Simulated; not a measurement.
# C2Cl2N2Si (Si(CN)2Cl2): HF/IGLO-II (sfX2C, paw set gaussian, start density atoms)

What is the energy change on altering one bond length of C2Cl2N2Si (Si(CN)2Cl2) at HF/IGLO-II (sfX2C, paw set gaussian, start density atoms)? 

Program for the calculation: unnamed code.

4 further runs of the same task are left out: 1 that didn't finish, 3 set aside as unsound or not needed.

**1. The molecule**

C2Cl2N2Si: 7 atoms, total charge 0, spin state singlet. SMILES: `N#C[Si](Cl)(Cl)C#N`. The shape is that of a GFN2-xTB optimisation.

Bond lengths: Si1–C2 1.872 Å, C2–N3 1.143 Å, Si1–C4 1.872 Å, C4–N5 1.143 Å, Si1–Cl6 2.004 Å, Si1–Cl7 2.004 Å. Angles: Si1–C2–N3 179.9°, C2–Si1–C4 103.3°, C2–Si1–Cl6 109.7°, C2–Si1–Cl7 109.7°, C4–Si1–Cl6 109.7°, C4–Si1–Cl7 109.8°, Cl6–Si1–Cl7 114.1°, Si1–C4–N5 179.7°.

**2. The energy at HF/IGLO-II (sfX2C, paw set gaussian, start density atoms)**

File input.yaml:

```yaml
basis:
  gaussian:
    orbitals: IGLO-II.json
crystal:
  periodic: [false, false, false]
  atoms:
    - {symbol: Si, position_ang: [-0.453590, 0.007380, -0.318960]}
    - {symbol: C, position_ang: [-0.348790, -0.009590, 1.550240]}
    - {symbol: N, position_ang: [-0.286670, -0.019150, 2.691970]}
    - {symbol: C, position_ang: [1.341540, -0.010120, -0.850560]}
    - {symbol: "N", position_ang: [2.436530, -0.017080, -1.179470]}
    - {symbol: Cl, position_ang: [-1.322610, 1.706040, -0.932570]}
    - {symbol: Cl, position_ang: [-1.366410, -1.657470, -0.960660]}
hamiltonian:
  xc: hf
  pseudopotentials:
    relativity: scalar
accuracy: high
scf:
  lower_state_search: standard
output:
  orbitals: {seedname: orbitals}
```

The basis set IGLO-II is read from a file made from the Basis Set Exchange's data (not shown).

Command:

```sh
$ dft run input.yaml --threads 1 --pin off --max-ram 3480MiB --events-out events.jsonl --progress --plain --runs-dir runs
```

Log:

```text
Warning: RAYON_NUM_THREADS=1 ignored (pool sized by the plan → 1); use --threads N
Functional definition: HF
  name "HF"
  exchange = exact_x
  correlation = 0
3236 factors; integrals over basis functions are off by at most 8.9e-8 eV
mean field evaluation 1: about -37978.5257 eV, gradient 4.8e1 eV
mean field evaluation 2: about -37978.6706 eV, gradient 4.8e1 eV
mean field evaluation 4: about -37984.3451 eV, gradient 4.7e0 eV
mean field evaluation 8: about -37984.4466 eV, gradient 3.7e-1 eV
mean field evaluation 16: about -37984.4478 eV, gradient 5.4e-8 eV
mean field -37984.44779423 eV, -1395.9027096544 hartree, gradient 5.4e-8 eV, S^2 0.000000; 0 other end points of the search recorded, 0 dependent functions left out
reference -37984.44779423 eV, -1395.9027096544 hartree; 37, 37 occupied and 156, 156 virtual orbitals, 3236 factors
Total energy: -37984.44779423 eV, -1395.9027096544 hartree
Relativity: scalar
```

It took 17 s on 1 thread of Intel Xeon at 2.70GHz, shared host; peak memory 0.8 GiB.

**3. The distorted shape at the same level**

File input.yaml:

```yaml
basis:
  gaussian:
    orbitals: IGLO-II.json
crystal:
  periodic: [false, false, false]
  atoms:
    - {symbol: Si, position_ang: [0.185380, 1.172767, 0.130227]}
    - {symbol: C, position_ang: [0.290180, 1.155797, 1.999427]}
    - {symbol: N, position_ang: [0.352300, 1.146237, 3.141157]}
    - {symbol: C, position_ang: [1.980510, 1.155267, -0.401373]}
    - {symbol: "N", position_ang: [3.075500, 1.148307, -0.730283]}
    - {symbol: Cl, position_ang: [-0.683640, 2.871427, -0.483383]}
    - {symbol: Cl, position_ang: [-1.366410, -1.657470, -0.960660]}
hamiltonian:
  xc: hf
  pseudopotentials:
    relativity: scalar
accuracy: high
scf:
  lower_state_search: standard
output:
  orbitals: {seedname: orbitals}
```

The basis set IGLO-II is read from a file made from the Basis Set Exchange's data (not shown).

Command:

```sh
$ dft run input.yaml --threads 1 --pin off --max-ram 3480MiB --events-out events.jsonl --progress --plain --runs-dir runs
```

Log:

```text
Warning: RAYON_NUM_THREADS=1 ignored (pool sized by the plan → 1); use --threads N
[... 4 set-up lines as earlier in the session ...]
3171 factors; integrals over basis functions are off by at most 1.3e-7 eV
mean field evaluation 1: about -37970.7963 eV, gradient 5.3e1 eV
mean field evaluation 2: about -37970.9112 eV, gradient 5.3e1 eV
mean field evaluation 4: about -37979.4066 eV, gradient 5.2e0 eV
mean field evaluation 8: about -37979.5835 eV, gradient 8.1e-1 eV
mean field evaluation 16: about -37979.5863 eV, gradient 6.8e-6 eV
mean field -37979.58629142 eV, -1395.7240527214 hartree, gradient 1.9e-8 eV, S^2 0.000000; 0 other end points of the search recorded, 0 dependent functions left out
reference -37979.58629142 eV, -1395.7240527214 hartree; 37, 37 occupied and 156, 156 virtual orbitals, 3171 factors
Total energy: -37979.58629142 eV, -1395.7240527214 hartree
Relativity: scalar
```

Wall time 19 s (1 thread of Intel Xeon at 2.70GHz, shared host); peak memory 0.75 GiB.

**4. Summary of results**

Level: HF/IGLO-II (sfX2C, paw set gaussian, start density atoms).

| quantity | value |
| --- | --- |
| first shape: total energy | -1395.90271 Eh |
| first shape: HOMO energy | -13.72 eV |
| first shape: LUMO energy | 1.76 eV |
| first shape: HOMO–LUMO gap | 15.48 eV |
| distorted shape: total energy | -1395.72405 Eh |
| distorted shape: HOMO energy | -10.82 eV |
| distorted shape: LUMO energy | -3.17 eV |
| distorted shape: HOMO–LUMO gap | 7.65 eV |
| energy change with the Si1–Cl7 bond stretched from 2.004 to 3.407 Å | 4.862 eV |

What this shows: One bond (distorted shape) is far stretched, which a spin-restricted single reference describes badly; a broken-symmetry solution may lie lower. With the Si1–Cl7 bond stretched from 2.004 to 3.407 Å the energy rises by 4.86 eV (112 kcal/mol). The first shape isn't relaxed at this level, so the change isn't measured from a minimum. A restricted reference can't describe the breaking bond well at this length.
